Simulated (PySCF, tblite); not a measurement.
# C₄H₁₂AlNSi₂: geometry, infrared bands and NMR shifts

Wanted: the infrared bands and NMR shifts of C₄H₁₂AlNSi₂ (`C#[C][AlH][N]([SiH3])[C@H](C)[SiH3]`), by calculation.

Programs: tblite 0.8.0 and PySCF 2.14.0, with density-fitted response routines of our own. Each step states its level of theory. These are calculated values for one molecule in the gas phase, unless marked as measured. Atoms count from 0, in the outputs and in this text.

## 1. The starting structure

20 atoms, charge 0, multiplicity 1; geometry from: force field or distance geometry start.

Bonds of the start (Å): C0–C1 1.22, C1–Al2 1.92, Al2–N3 1.94, N3–Si4 1.80, N3–C5 1.49, C5–C6 1.54, C5–Si7 1.87, C0–H8 1.06, Al2–H9 1.60, Si4–H10 1.48, Si4–H11 1.47, Si4–H12 1.47, C5–H13 1.11, C6–H14 1.10, C6–H15 1.11, C6–H16 1.11, Si7–H17 1.48, Si7–H18 1.47, Si7–H19 1.47.

## 2. Geometry optimisation with GFN2-xTB

Job settings and geometry (Å):

```
{"job": {"kind": "relax", "xc": "GFN2-xTB", "basis": "xTB"}, "charge": 0, "multiplicity": 1}
C      3.689100    -0.723800    -0.255200
C      2.665600    -0.320200    -0.788300
Al     1.048100     0.309600    -1.609200
N     -0.450500     0.903100    -0.522900
Si     0.100100     2.299500     0.479000
C     -1.170600    -0.111200     0.299700
C     -0.245100    -0.999500     1.151100
Si    -2.267500    -1.162300    -0.788000
H      4.572200    -1.072100     0.207700
H      0.935400     0.408900    -3.198100
H      0.515800     3.391500    -0.422500
H     -1.005400     2.777400     1.319700
H      1.234100     1.916400     1.329800
H     -1.866900     0.405100     0.987900
H      0.346900    -1.684700     0.524600
H      0.441100    -0.385800     1.779600
H     -0.857700    -1.613200     1.851900
H     -3.073900    -2.075900     0.048700
H     -1.450700    -1.959900    -1.708400
H     -3.165000    -0.292200    -1.557800
```

Started as:

```console
> OMP_NUM_THREADS=1 python probes_run.py task.json out
```

One launch serves the whole session: the jobs run in the order shown.

Standard output:

```text
step      E/eV     max force
  0    -600.85426    1.797
  1    -600.94264    3.214
  2    -601.03096    1.378
  3    -601.07137    0.513
  4    -601.10284    0.375
  5    -601.12502    0.452
  6    -601.14591    0.336
  7    -601.16348    0.329
  8    -601.17450    0.252
  9    -601.18402    0.333
 10    -601.19556    0.341
 11    -601.20855    0.261
 12    -601.22094    0.286
 13    -601.23050    0.237
 14    -601.23703    0.183
 15    -601.24207    0.168
 16    -601.24738    0.191
 17    -601.25296    0.212
 18    -601.25823    0.186
 19    -601.26288    0.187
 20    -601.26717    0.148
 21    -601.27146    0.194
 22    -601.27651    0.206
 23    -601.28303    0.239
 24    -601.29060    0.208
 25    -601.29759    0.232
 26    -601.30313    0.182
 27    -601.30782    0.177
 28    -601.31234    0.198
 29    -601.31679    0.133
 30    -601.32086    0.143
 31    -601.32462    0.133
 32    -601.32836    0.150
 33    -601.33144    0.110
 34    -601.33336    0.086
 35    -601.33450    0.057
 36    -601.33544    0.092
 37    -601.33654    0.093
 38    -601.33781    0.098
 39    -601.33912    0.087
 40    -601.34046    0.095
 41    -601.34190    0.123
 42    -601.34327    0.098
 43    -601.34429    0.082
 44    -601.34501    0.058
 45    -601.34568    0.060
 46    -601.34653    0.082
 47    -601.34762    0.124
 48    -601.34889    0.134
 49    -601.35025    0.106
 50    -601.35175    0.097
 51    -601.35338    0.099
 52    -601.35491    0.106
 53    -601.35612    0.085
 54    -601.35724    0.090
 55    -601.35856    0.083
 56    -601.36047    0.123
 57    -601.36205    0.125
 58    -601.36325    0.084
 59    -601.36435    0.065
 60    -601.36564    0.080
 61    -601.36689    0.091
 62    -601.36799    0.103
 63    -601.36895    0.092
 64    -601.37035    0.101
 65    -601.37190    0.105
 66    -601.37367    0.093
 67    -601.37504    0.079
 68    -601.37615    0.093
 69    -601.37727    0.084
 70    -601.37864    0.080
 71    -601.37981    0.079
 72    -601.38060    0.160
 73    -601.38158    0.069
 74    -601.38252    0.084
 75    -601.38333    0.050
 76    -601.38393    0.056
 77    -601.38446    0.044
 78    -601.38487    0.044
 79    -601.38540    0.060
 80    -601.38612    0.085
 81    -601.38696    0.090
 82    -601.38759    0.061
 83    -601.38791    0.034
 84    -601.38811    0.036
 85    -601.38839    0.051
 86    -601.38882    0.053
 87    -601.38924    0.036
 88    -601.38943    0.025
 89    -601.38954    0.022
 90    -601.38965    0.025
 91    -601.38979    0.034
 92    -601.38993    0.025
 93    -601.39003    0.019
 94    -601.39010    0.021
 95    -601.39018    0.020
 96    -601.39026    0.027
 97    -601.39038    0.035
 98    -601.39052    0.037
 99    -601.39068    0.032
100    -601.39082    0.024
101    -601.39093    0.034
102    -601.39103    0.026
103    -601.39116    0.034
104    -601.39136    0.052
105    -601.39159    0.044
106    -601.39180    0.080
107    -601.39197    0.028
108    -601.39210    0.020
109    -601.39220    0.021
110    -601.39229    0.025
111    -601.39241    0.023
112    -601.39255    0.023
113    -601.39271    0.028
114    -601.39287    0.029
115    -601.39302    0.032
116    -601.39313    0.032
117    -601.39322    0.023
118    -601.39331    0.019
119    -601.39340    0.021
120    -601.39352    0.035
121    -601.39367    0.040
122    -601.39385    0.031
123    -601.39405    0.045
124    -601.39430    0.046
125    -601.39461    0.047
126    -601.39497    0.053
127    -601.39538    0.045
128    -601.39587    0.060
129    -601.39654    0.079
130    -601.39739    0.080
131    -601.39835    0.086
132    -601.39919    0.079
133    -601.39990    0.049
134    -601.40041    0.056
135    -601.40110    0.074
136    -601.40200    0.094
137    -601.40290    0.117
138    -601.40366    0.107
139    -601.40416    0.055
140    -601.40441    0.040
141    -601.40457    0.037
142    -601.40470    0.027
143    -601.40486    0.026
144    -601.40502    0.032
145    -601.40523    0.036
146    -601.40539    0.030
147    -601.40548    0.019
148    -601.40556    0.024
149    -601.40566    0.021
150    -601.40577    0.022
151    -601.40591    0.027
152    -601.40607    0.031
153    -601.40623    0.031
154    -601.40636    0.025
155    -601.40647    0.017
156    -601.40657    0.021
157    -601.40666    0.025
158    -601.40674    0.019
159    -601.40679    0.013
160    -601.40683    0.014
161    -601.40688    0.016
162    -601.40694    0.018
163    -601.40700    0.021
164    -601.40705    0.014
165    -601.40709    0.031
166    -601.40713    0.018
167    -601.40719    0.021
168    -601.40724    0.019
169    -601.40729    0.015
170    -601.40734    0.017
171    -601.40740    0.018
172    -601.40745    0.018
173    -601.40751    0.020
174    -601.40758    0.023
175    -601.40769    0.027
176    -601.40783    0.025
177    -601.40795    0.020
178    -601.40802    0.018
179    -601.40806    0.019
180    -601.40810    0.016
181    -601.40814    0.013
182    -601.40818    0.013
183    -601.40820    0.010
```

The steps of the relaxation: (not every step is listed)

```
step  energy from step 0 (eV)  largest force (eV/Å)
   0                   0.0000                1.7969
   1                  -0.0884                3.2141
   2                  -0.1767                1.3778
   3                  -0.2171                0.5131
   4                  -0.2486                0.3747
   5                  -0.2708                0.4515
   6                  -0.2917                0.3360
   7                  -0.3092                0.3289
   8                  -0.3202                0.2520
  25                  -0.4433                0.2321
  42                  -0.4890                0.0983
  59                  -0.5101                0.0654
  76                  -0.5297                0.0560
  93                  -0.5358                0.0188
 110                  -0.5380                0.0251
 127                  -0.5411                0.0446
 144                  -0.5508                0.0318
 161                  -0.5526                0.0161
 178                  -0.5538                0.0184
 179                  -0.5538                0.0190
 180                  -0.5538                0.0164
 181                  -0.5539                0.0133
 182                  -0.5539                0.0130
 183                  -0.5539                0.0097
```

Distances of close pairs at the start and the end, largest changes first:

```
  bond  before (Å)  after (Å)  change (Å)
Al2–N3       1.944      1.817      -0.127
N3–Si4       1.805      1.733      -0.072
Al2–H9       1.596      1.540      -0.056
C5–Si7       1.868      1.903      +0.035
C1–Al2       1.920      1.949      +0.029
C6–H16       1.115      1.089      -0.026
C6–H15       1.115      1.089      -0.026
 N3–C5       1.491      1.467      -0.024
```

The end geometry stands in the next job.

## 3. Infrared spectrum with GFN2-xTB

Job settings and geometry (Å):

```
{"job": {"kind": "ir", "xc": "GFN2-xTB", "basis": "xTB"}, "charge": 0, "multiplicity": 1}
C      3.638425    -1.092290    -1.036484
C      2.575785    -0.545961    -1.239650
Al     0.851418     0.321585    -1.509649
N     -0.200284     0.863965    -0.131389
Si     0.011937     2.393315     0.655821
C     -1.156355    -0.081068     0.456209
C     -0.500196    -0.886413     1.576552
Si    -1.766986    -1.222687    -0.938936
H      4.568732    -1.564810    -0.873913
H      0.351123     0.696735    -2.916791
H      0.955859     3.091333    -0.228567
H     -1.288540     3.068994     0.752066
H      0.563289     2.283442     2.014149
H     -1.995585     0.481657     0.887024
H      0.361764    -1.423157     1.178946
H     -0.151962    -0.223565     2.366976
H     -1.200293    -1.603479     2.001677
H     -2.562027    -2.321673    -0.387032
H     -0.531071    -1.760816    -1.567870
H     -2.530180    -0.464428    -1.930051
```

Standard output:

```text
mode    cm-1     km/mol
  1      23.1      0.12
  2      39.8      0.10
  3      61.1      0.19
  4      91.0      0.16
  5     119.8      1.62
  6     145.9      0.98
  7     148.9      1.09
  8     159.9      0.37
  9     190.7     21.51
 10     218.6      1.61
 11     231.7      2.23
 12     255.7     15.91
 13     304.2      5.84
 14     410.1     10.69
 15     438.8    206.16
 16     471.3     37.09
 17     532.2     26.22
 18     540.1     43.64
 19     560.5     40.95
 20     576.9     49.89
 21     595.7     67.45
 22     662.6    249.58
 23     685.8     32.82
 24     693.3    175.13
 25     725.8     32.87
 26     740.5    158.50
 27     752.1    175.23
 28     773.2    506.26
 29     782.7    204.97
 30     801.8    241.02
 31     825.3    340.41
 32     919.8    242.78
 33     982.1     76.29
 34    1009.4     14.44
 35    1086.3     28.95
 36    1122.9     90.46
 37    1250.8     19.40
 38    1294.9      5.63
 39    1399.1      5.03
 40    1483.1      1.79
 41    1500.6      2.61
 42    1795.1    244.20
 43    2042.7    450.58
 44    2124.7     36.91
 45    2177.0    405.05
 46    2184.5    308.14
 47    2210.2    266.06
 48    2260.9    310.12
 49    2269.5    336.86
 50    2860.9     78.62
 51    2992.5     36.92
 52    3011.6     46.34
 53    3016.6     23.31
 54    3309.7      9.37
```

Which atoms move in the most intense modes:

```
cm⁻¹  km/mol                                   atoms
 773   506.3  H17 30 %, H18 29 %, Si7 16 %, H19 12 %
 825   340.4                      H11 46 %, H12 42 %
2043   450.6                                H18 97 %
2177   405.1            H10 40 %, H12 39 %, H11 16 %
2184   308.1                      H10 56 %, H12 35 %
2210   266.1                      H11 75 %, H12 22 %
2261   310.1                                H17 94 %
2270   336.9                                H19 93 %
```

## 4. Chemical shifts: PBE0/pcSseg-1

Settings changed since step 3:

```diff
@@ -1,2 +1,2 @@
-{"job": {"kind": "ir", "xc": "GFN2-xTB", "basis": "xTB"}, "charge": 0, "multiplicity": 1}
+{"job": {"kind": "nmr", "xc": "PBE0", "basis": "pcSseg-1"}, "charge": 0, "multiplicity": 1}
 C      3.638425    -1.092290    -1.036484
```

Level: GIAO PBE0/pcSseg-1 NMR shielding, non-relativistic, gas phase.

Standard output:

```text
coarse grid: 17720 points
cycle   1  E = -1034.9539526899  dE =  4.966e-01  |g| = 6.034e-01  |ddm| = 4.106e+00
cycle   2  E = -1034.8667569688  dE =  8.720e-02  |g| = 8.533e-01  |ddm| = 1.512e+00
cycle   3  E = -1035.0371415706  dE = -1.704e-01  |g| = 1.613e-01  |ddm| = 9.939e-01
cycle   4  E = -1035.0429511204  dE = -5.810e-03  |g| = 5.142e-02  |ddm| = 1.760e-01
cycle   5  E = -1035.0433861188  dE = -4.350e-04  |g| = 3.305e-02  |ddm| = 5.864e-02
cycle   6  E = -1035.0436553139  dE = -2.692e-04  |g| = 5.033e-03  |ddm| = 2.594e-02
cycle   7  E = -1035.0436614118  dE = -6.098e-06  |g| = 9.261e-04  |ddm| = 5.560e-03
final grid: 156032 points
cycle   8  E = -1035.0892184004  dE = -3.161e-05  |g| = 8.100e-03  |ddm| = 3.471e-02
cycle   9  E = -1035.0892034080  dE =  1.499e-05  |g| = 1.126e-02  |ddm| = 1.919e-02
cycle  10  E = -1035.0892346337  dE = -3.123e-05  |g| = 1.430e-03  |ddm| = 1.164e-02
cycle  11  E = -1035.0892350801  dE = -4.463e-07  |g| = 3.212e-04  |ddm| = 1.488e-03
cycle  12  E = -1035.0892350996  dE = -1.949e-08  |g| = 1.347e-04  |ddm| = 3.709e-04
cycle  13  E = -1035.0892351033  dE = -3.741e-09  |g| = 5.997e-05  |ddm| = 1.280e-04
cycle  14  E = -1035.0892351041  dE = -8.313e-10  |g| = 1.758e-05  |ddm| = 5.259e-05
converged SCF energy = -1035.0892351041

GIAO shielding tensors (ppm)
atom      isotropic    diamagn.    paramagn.     s11        s22        s33       span
  0 C       82.451     261.166    -178.714     -8.080      0.621    254.814    262.894
  1 C       86.849     255.197    -168.349    -13.121    -10.484    284.151    297.272
  2 Al     394.936     798.078    -403.142    363.489    394.741    426.578     63.089
  3 N      226.058     329.455    -103.397    199.962    223.985    254.228     54.265
  4 Si     415.216     881.171    -465.955    350.100    417.292    478.257    128.156
  5 C      142.521     246.366    -103.845    117.281    135.583    174.699     57.418
  6 C      161.374     249.416     -88.042    138.958    162.798    182.367     43.409
  7 Si     403.730     880.943    -477.214    359.133    398.284    453.772     94.639
  8 H       29.814      32.977      -3.163     24.569     24.697     40.176     15.607
  9 H       26.998      29.416      -2.419     23.347     25.046     32.600      9.253
 10 H       27.128      30.053      -2.925     23.268     25.769     32.348      9.080
 11 H       27.114      29.829      -2.715     23.134     25.262     32.945      9.810
 12 H       26.795      30.243      -3.448     22.664     25.447     32.273      9.608
 13 H       28.993      32.128      -3.135     25.556     28.127     33.296      7.741
 14 H       30.384      32.396      -2.012     27.034     29.569     34.550      7.516
 15 H       29.521      31.574      -2.053     25.126     28.452     34.984      9.858
 16 H       30.565      30.740      -0.175     26.103     27.883     37.709     11.606
 17 H       27.527      29.535      -2.008     24.069     25.202     33.308      9.239
 18 H       27.912      30.711      -2.799     24.485     28.186     31.066      6.581
 19 H       27.293      29.733      -2.440     24.197     25.148     32.533      8.337
```

Wall time 58 s (1 thread of Arm Neoverse V2, shared host); peak memory 1.1 GiB.

The references, computed at this level on geometries of the same kind, shield at (ppm): 1H TMS 31.72, 13C TMS 186.9, 29Si TMS 349.2, 15N NH3 267.7, 27Al AlH4- 490.0. Their shielding less the atom's gives the shift. The references are single molecules in the gas phase, so shifts against H2O, NH3 or PH3 are not on the usual liquid scales. Shifts against hydride references such as AlH4− lie on their own scale. Atoms listed in one row are averaged.

```
        atoms                               environment  σ (ppm)  δ (ppm)
           C0                    terminal alkyne carbon     82.5    104.5
           C1                             alkyne carbon     86.8    100.1
           C5                 sp3 CH bonded to N and Si    142.5     44.4
           C6                             methyl carbon    161.4     25.6
           H9   hydrogen on an aluminium bonded to C, N    27.00     4.72
H10, H11, H12         hydrogen on a silicon bonded to N    27.01     4.70
H17, H18, H19         hydrogen on a silicon bonded to C    27.58     4.14
          H13  hydrogen on an sp3 CH bonded to N and Si    28.99     2.72
           H8      hydrogen on a terminal alkyne carbon    29.81     1.90
H14, H15, H16               hydrogen on a methyl carbon    30.16     1.56
          Al2               aluminium bonded to C, N, H    394.9     95.0
           N3              nitrogen bonded to C, Al, Si    226.1     41.7
          Si7                  silicon bonded to C, 3 H    403.7    -54.6
          Si4                  silicon bonded to N, 3 H    415.2    -66.1
```

Charges from the same density, by scheme (e):

```
atoms  Mulliken    IAO  Hirshfeld  ESP fit
   C0     -0.16  -0.19      -0.09    -0.23
   C1     -0.22  -0.38      -0.23    -0.45
  Al2      0.96   0.90       0.51     1.08
   N3     -0.97  -0.82      -0.32    -0.76
  Si4      0.63   0.74       0.34     0.44
   C5     -0.31  -0.24      -0.06     0.12
   C6     -0.21  -0.42      -0.12    -0.40
  Si7      0.45   0.60       0.33     0.25
```

Mayer bond orders: C0–C1 2.46, C1–Al2 0.89, Al2–N3 0.81, N3–Si4 0.96, N3–C5 0.90, C5–C6 1.02, C5–Si7 0.91.

Orbitals, density, ELF and potential are computed afterwards from the orbital file.

Frontier orbitals at PBE0/pcSseg-1, with the share of their density that lies nearest to each atom:

```
orbital  energy (eV)                                                    lies on
   HOMO        -6.65                                           N3 58 %; H12 7 %
   LUMO        -1.40  Al2 32 %; C0, C1 about 11 % each; H9, H18 about 10 % each
```

ELF in a plane through or near 5 of the atoms.

Values, 10 rows by 14 columns:
```
0.00 0.00 0.00 0.00 0.00 0.00 0.00 0.00 0.00 0.00 0.00 0.00 0.00 0.00
0.00 0.00 0.00 0.00 0.00 0.00 0.00 0.00 0.25 0.27 0.00 0.00 0.00 0.00
0.00 0.00 0.00 0.00 0.00 0.00 0.64 0.18 1.00 1.00 0.11 0.00 0.00 0.00
0.00 0.00 0.01 0.21 0.25 0.01 0.94 0.80 0.32 0.82 0.02 0.00 0.00 0.00
0.00 0.00 0.22 0.69 0.72 0.73 0.04 0.25 0.94 0.20 0.00 0.00 0.00 0.00
0.00 0.00 0.20 0.72 0.56 0.83 0.69 0.70 0.56 1.00 0.30 0.00 0.00 0.00
0.00 0.00 0.01 0.25 0.30 0.05 0.24 0.83 0.20 0.02 0.00 0.00 0.00 0.00
0.00 0.00 0.00 0.00 0.00 0.02 0.52 0.23 0.47 0.95 0.06 0.00 0.00 0.00
0.00 0.00 0.00 0.00 0.00 0.01 0.22 0.19 0.14 0.27 0.00 0.00 0.00 0.00
0.00 0.00 0.00 0.00 0.00 0.00 0.00 0.00 0.00 0.00 0.00 0.00 0.00 0.00
```
The map spans 14.7 Å across and 11.2 Å up, centred on the molecule. Atoms in the plane (x, y in Å): C1 (-2.9, 0.2), Si4 (0.6, -2.4), C5 (1.2, 0.2), H13 (2.2, -0.2), H17 (1.9, 2.9).

On the surface of density 0.002 e/bohr³ the electrostatic potential runs from -0.88 V near C1 to 1.93 V near Al2.

## 5. Outcome

| quantity | value |
| --- | --- |
| strongest single infrared mode (GFN2-xTB) | 773 cm⁻¹, 506 km/mol |
| zero-point energy (GFN2-xTB) | 82.7 kcal/mol |
| 13C shifts against TMS (PBE0/pcSseg-1) | 104.5, 100.1, 44.4, 25.6 ppm |
| 1H shifts against TMS (PBE0/pcSseg-1) | 4.72, 4.70, 4.14, 2.72, 1.90, 1.56 ppm |
| 27Al shifts against AlH4- (PBE0/pcSseg-1) | 95.0 ppm |
| 15N shifts against NH3 (PBE0/pcSseg-1) | 41.7 ppm |
| 29Si shifts against TMS (PBE0/pcSseg-1) | -54.6, -66.1 ppm |
| surface potential, least and greatest | -0.88 V and 1.93 V |

What this shows: Relaxing lowered the energy by 0.554 eV in 183 steps; the bonded pair that moved most is Al2–N3, from 1.944 to 1.817 Å. All 54 modes are real, so the xTB geometry is a minimum. The strongest single mode, at 773 cm⁻¹, is carried by H17, H18, Si7, H19. Unscaled tight-binding wavenumbers are off by several per cent, some by more. Its intensities can rank the bands wrongly. At PBE0/pcSseg-1: Shielding is most anisotropic at C1 (span 297 ppm, paramagnetic term -168 ppm). At PBE0/pcSseg-1, counted by nearest atom on the grid, the HOMO lies on N3 58 %; H12 7 %, the LUMO on Al2 32 %; C0, C1 about 11 % each.
